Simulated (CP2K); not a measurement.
# B2H4F2 (SMILES [BH2-]1[F+][BH2-][F+]1): B3LYP/6-31G(d) (spherical functions)

Aim: the vertical ionisation energy of B2H4F2 at B3LYP/6-31G* (spherical functions), from 2 runs. 

The calculation is run with CP2K 2026.2.

5 further runs of the same task are left out: 1 that didn't finish, 4 set aside as unsound or not needed.

## (1) The structure to begin with

B2H4F2: 8 atoms, total charge 0, spin state singlet. As SMILES, `[BH2-]1[F+][BH2-][F+]1`. The coordinates come from a PBE0-D4/def2-TZVP relaxation.

Bond lengths: B1–F2 1.538 Å, F2–B3 1.538 Å, B1–F4 1.538 Å, B3–F4 1.538 Å, B1–H5 1.190 Å, B1–H6 1.190 Å, B3–H7 1.190 Å, B3–H8 1.190 Å. Some angles: B1–F2–B3 91.9°, F2–B1–F4 88.1°, F2–B3–F4 88.1°, B1–F4–B3 91.9°, F2–B1–H5 110.0°, F2–B1–H6 110.0°, F4–B1–H5 110.0°, F4–B1–H6 110.0°, F2–B3–H7 110.0°, F2–B3–H8 110.0°.

## (2) The energy at B3LYP/6-31G(d) (spherical functions)

gas.inp reads:

```
&GLOBAL
  PROJECT gas
  RUN_TYPE ENERGY
  PRINT_LEVEL MEDIUM
&END

&FORCE_EVAL
  METHOD Quickstep
  &DFT
    BASIS_SET_FILE_NAME ./6_31gs.basis
    POTENTIAL_FILE_NAME POTENTIAL
    CHARGE 0
    MULTIPLICITY 1
    # Quickstep
    &QS
      METHOD GAPW
      EPS_DEFAULT 1.0E-10
    &END
    # plane-wave cutoff in Ry
    &MGRID
      CUTOFF 280
      REL_CUTOFF 50
      NGRIDS 4
    &END
    # cluster boundary conditions
    &POISSON
      PERIODIC NONE
      POISSON_SOLVER MULTIPOLE
    &END
    &SCF
      SCF_GUESS ATOMIC
      EPS_SCF 1.0E-07
      MAX_SCF 80
      ADDED_MOS 3
      &DIAGONALIZATION
        ALGORITHM STANDARD
      &END
      &MIXING
        METHOD DIRECT_P_MIXING
        ALPHA 0.4
      &END
    &END
    &XC
      &XC_FUNCTIONAL
        &HYB_GGA_XC_B3LYP
        &END
      &END
      &HF
        FRACTION 0.2
        &SCREENING
          EPS_SCHWARZ 1.0E-10
          SCREEN_ON_INITIAL_P F
        &END
        &INTERACTION_POTENTIAL
          POTENTIAL_TYPE COULOMB
        &END
        &MEMORY
          MAX_MEMORY 1050
        &END
      &END
    &END
    # extra output
    &PRINT
      &MOMENTS
        PERIODIC F
        REFERENCE COM
        MAX_MOMENT 1
      &END
      &MO ON
        ENERGIES T
        OCCUPATION_NUMBERS T
        NDIGITS 6
        &EACH
          QS_SCF 0
        &END
        ADD_LAST NUMERIC
      &END
      &LOWDIN ON
      &END
      &HIRSHFELD OFF
      &END
    &END
  &END
  # structure
  &SUBSYS
    # vacuum box
    &CELL
      ABC [angstrom] 9.9 10.1 9.4
      PERIODIC NONE
    &END
    &COORD
      B     -0.488000     0.947300    -0.293800
      F      0.637300     0.536000     0.670600
      B      0.488000    -0.947200     0.293900
      F     -0.636800    -0.535900    -0.671100
      H     -0.036000     1.557300    -1.210300
      H     -1.440200     1.308400     0.322000
      H      1.440200    -1.309100    -0.321600
      H      0.035400    -1.556800     1.210300
    &END
    &TOPOLOGY
      &CENTER_COORDINATES
      &END
    &END
    &KIND B
      BASIS_SET 6-31Gs
      POTENTIAL ALL
      LEBEDEV_GRID 194
      RADIAL_GRID 100
    &END
    &KIND F
      BASIS_SET 6-31Gs
      POTENTIAL ALL
      LEBEDEV_GRID 194
      RADIAL_GRID 100
    &END
    &KIND H
      BASIS_SET 6-31Gs
      POTENTIAL ALL
      LEBEDEV_GRID 194
      RADIAL_GRID 100
    &END
  &END
&END
```

On the command line:

```
OMP_NUM_THREADS=1 cp2k.psmp gas.inp > gas.out
```

Output, shortened:

```text
CP2K| version string:                                       CP2K version 2026.2
[...]
 GLOBAL| Method name                                                        CP2K
[...]
 GLOBAL| Run type                                                         ENERGY
[...]
 DFT| Spin restricted Kohn-Sham (RKS) calculation                            RKS
 DFT| Multiplicity                                                             1
[...]
 DFT| Charge                                                                   0
[...]
 FUNCTIONAL| HYB_GGA_XC_B3LYP:
[...]
 QS| Method:                                                                GAPW
[...]
 QS| Density cutoff [a.u.]:                                                140.0
[...]
 QS| Relative density cutoff [a.u.]:                                        25.0
[...]
                             - Atoms:                                          8
[...]
                             - Spherical basis functions:                     64
[...]
 Number of electrons:                                                         32
[...]
     1 P_Mix/Diag. 0.40E+00    2.6     0.79240536      -252.1894833647 -2.52E+02
[...]
    13 DIIS/Diag.  0.24E-06    1.2     0.00000008      -251.8531138182 -2.27E-13
  *** SCF run converged in    13 steps ***
[...]
  Overlap energy of the core charge distribution:               0.00002250219688
  Self energy of the core charge distribution:               -247.27335082268777
  Core Hamiltonian energy:                                    -20.02840770387682
  Hartree energy:                                              56.80358579907679
  Exchange-correlation energy:                                 -8.90960347188788
  Hartree-Fock Exchange energy:                                -5.87825987014438
[...]
                     Mulliken Population Analysis
 #  Atom  Element  Kind  Atomic population                           Net charge
       1     B        1          4.608189                              0.391811
       2     F        2          9.301262                             -0.301262
       3     B        1          4.608197                              0.391803
       4     F        2          9.301305                             -0.301305
       5     H        3          1.045213                             -0.045213
       6     H        3          1.045293                             -0.045293
       7     H        3          1.045314                             -0.045314
       8     H        3          1.045226                             -0.045226
 # Total charge                             32.000000                  0.000000
[...]
  Dipole moment [Debye]
    X=  0.5798872E-04 Y=  0.6318414E-03 Z=  0.3421047E-03  Total=      0.0007208
 ENERGY| Total FORCE_EVAL ( QS ) energy [hartree]           -251.853113818180645
[...]
```

Wall time 18 s (1 thread of Arm Neoverse V1, shared host); peak memory 0.54 GiB.

## (3) The doublet cation, same level

mol.inp reads:

```
&GLOBAL
  PROJECT mol
  RUN_TYPE ENERGY
  PRINT_LEVEL MEDIUM
&END GLOBAL

&FORCE_EVAL
  METHOD Quickstep
  &DFT
    BASIS_SET_FILE_NAME ./6_31gs.basis
    POTENTIAL_FILE_NAME POTENTIAL
    CHARGE 1
    MULTIPLICITY 2
    UKS T
    &QS
      METHOD GAPW
      EPS_DEFAULT 1.0E-10
    &END QS
    &MGRID
      CUTOFF 280
      REL_CUTOFF 50
      NGRIDS 4
    &END MGRID
    &POISSON
      PERIODIC NONE
      POISSON_SOLVER MULTIPOLE
    &END POISSON
    &SCF
      SCF_GUESS ATOMIC
      EPS_SCF 1.0E-06
      MAX_SCF 50
      &OT ON
        MINIMIZER DIIS
        PRECONDITIONER FULL_ALL
      &END OT
      &OUTER_SCF
        EPS_SCF 1.0E-06
        MAX_SCF 8
      &END OUTER_SCF
    &END SCF
    &XC
      &XC_FUNCTIONAL
        &HYB_GGA_XC_B3LYP
        &END HYB_GGA_XC_B3LYP
      &END XC_FUNCTIONAL
      &HF
        FRACTION 0.2
        &SCREENING
          EPS_SCHWARZ 1.0E-10
          SCREEN_ON_INITIAL_P F
        &END SCREENING
        &INTERACTION_POTENTIAL
          POTENTIAL_TYPE COULOMB
        &END INTERACTION_POTENTIAL
        &MEMORY
          MAX_MEMORY 1050
        &END MEMORY
      &END HF
    &END XC
    &PRINT
      &MOMENTS
        PERIODIC F
        REFERENCE COM
        MAX_MOMENT 1
      &END MOMENTS
      &MO_CUBES
        NLUMO 3
        NHOMO -1
        WRITE_CUBE F
      &END MO_CUBES
      &LOWDIN ON
      &END LOWDIN
      &HIRSHFELD OFF
      &END HIRSHFELD
    &END PRINT
  &END DFT
  &SUBSYS
    &CELL
      ABC [angstrom] 9.9 10.1 9.4
      PERIODIC NONE
    &END CELL
    &COORD
      UNIT bohr
      B     -0.9221863     1.7901376    -0.5552015
      F      1.2043225     1.0128932     1.2672503
      B      0.9221863    -1.7899486     0.5553905
      F     -1.2033776    -1.0127042    -1.2681952
      H     -0.0680301     2.9428705    -2.2871355
      H     -2.7215836     2.4725177     0.6084918
      H      2.7215836    -2.4738405    -0.6077359
      H      0.0668963    -2.9419256     2.2871355
    &END COORD
    &TOPOLOGY
      &CENTER_COORDINATES
      &END CENTER_COORDINATES
    &END TOPOLOGY
    &KIND B
      BASIS_SET 6-31Gs
      POTENTIAL ALL
      LEBEDEV_GRID 194
      RADIAL_GRID 100
    &END KIND
    &KIND F
      BASIS_SET 6-31Gs
      POTENTIAL ALL
      LEBEDEV_GRID 194
      RADIAL_GRID 100
    &END KIND
    &KIND H
      BASIS_SET 6-31Gs
      POTENTIAL ALL
      LEBEDEV_GRID 194
      RADIAL_GRID 100
    &END KIND
  &END SUBSYS
&END FORCE_EVAL
```

On the command line:

```
OMP_NUM_THREADS=1 cp2k.psmp -i mol.inp > mol.out 2>&1
```

Output, shortened:

```text
CP2K| version string:                                       CP2K version 2026.2
[...]
 GLOBAL| Method name                                                        CP2K
[...]
 GLOBAL| Run type                                                         ENERGY
[...]
 DFT| Spin unrestricted (spin-polarized) Kohn-Sham calculation               UKS
 DFT| Multiplicity                                                             2
[...]
 DFT| Charge                                                                   1
[...]
 FUNCTIONAL| HYB_GGA_XC_B3LYP:
[...]
 QS| Method:                                                                GAPW
[...]
 QS| Density cutoff [a.u.]:                                                140.0
[...]
 QS| Relative density cutoff [a.u.]:                                        25.0
[...]
                             - Atoms:                                          8
[...]
                             - Spherical basis functions:                     64
[...]
 Number of electrons:                                                         16
[...]
     1 OT DIIS     0.15E+00    3.6     0.22314212      -233.6937331970 -2.34E+02
[...]
    13 OT DIIS     0.15E+00    2.1     0.00000078      -251.4326582745 -1.96E-09
  *** SCF run converged in    13 steps ***
[...]
  Overlap energy of the core charge distribution:               0.00002250219772
  Self energy of the core charge distribution:               -247.27335082268777
  Core Hamiltonian energy:                                    -20.56102015204696
  Hartree energy:                                              57.42336237207483
  Exchange-correlation energy:                                 -8.60316169892089
  Hartree-Fock Exchange energy:                                -5.78427346399740
[...]
  Dipole moment [Debye]
    X= -0.4177253E-03 Y= -0.4982827E-03 Z=  0.1230393E-02  Total=      0.0013916
[...]
 WARNING : did not converge in ot_eigensolver
 number of iterations          299  exceeded maximum
 current gradient / target gradient   6.7220445149035035E-004  /    1.0000000000000001E-005
[...]
 HOMO - LUMO gap [eV] :    2.154229
 ENERGY| Total FORCE_EVAL ( QS ) energy [hartree]           -251.432658274549794
[...]
```

Wall time 2.3 min (1 thread of Arm Neoverse V1, shared host); peak memory 0.66 GiB.

## (4) Results

At B3LYP/6-31G* (spherical functions):

| quantity | value |
| --- | --- |
| singlet B2H4F2: total energy | -251.85311 Eh |
| singlet B2H4F2: dipole moment | 0.00 D |
| singlet B2H4F2: HOMO energy | -8.75 eV |
| singlet B2H4F2: LUMO energy | 0.49 eV |
| singlet B2H4F2: HOMO–LUMO gap | 9.25 eV |
| doublet cation: total energy | -251.43266 Eh |
| doublet cation: HOMO energy (highest over α and β) | -16.29 eV |
| doublet cation: LUMO energy (lowest over α and β) | -14.14 eV |
| doublet cation: ⟨S²⟩ | 0.753 |
| vertical ionisation energy (to the doublet cation) | 11.441 eV |

Removing an electron at fixed nuclei costs 11.44 eV (264 kcal/mol). The negative HOMO energy of the first species, 8.75 eV, lies 2.69 eV below that difference.
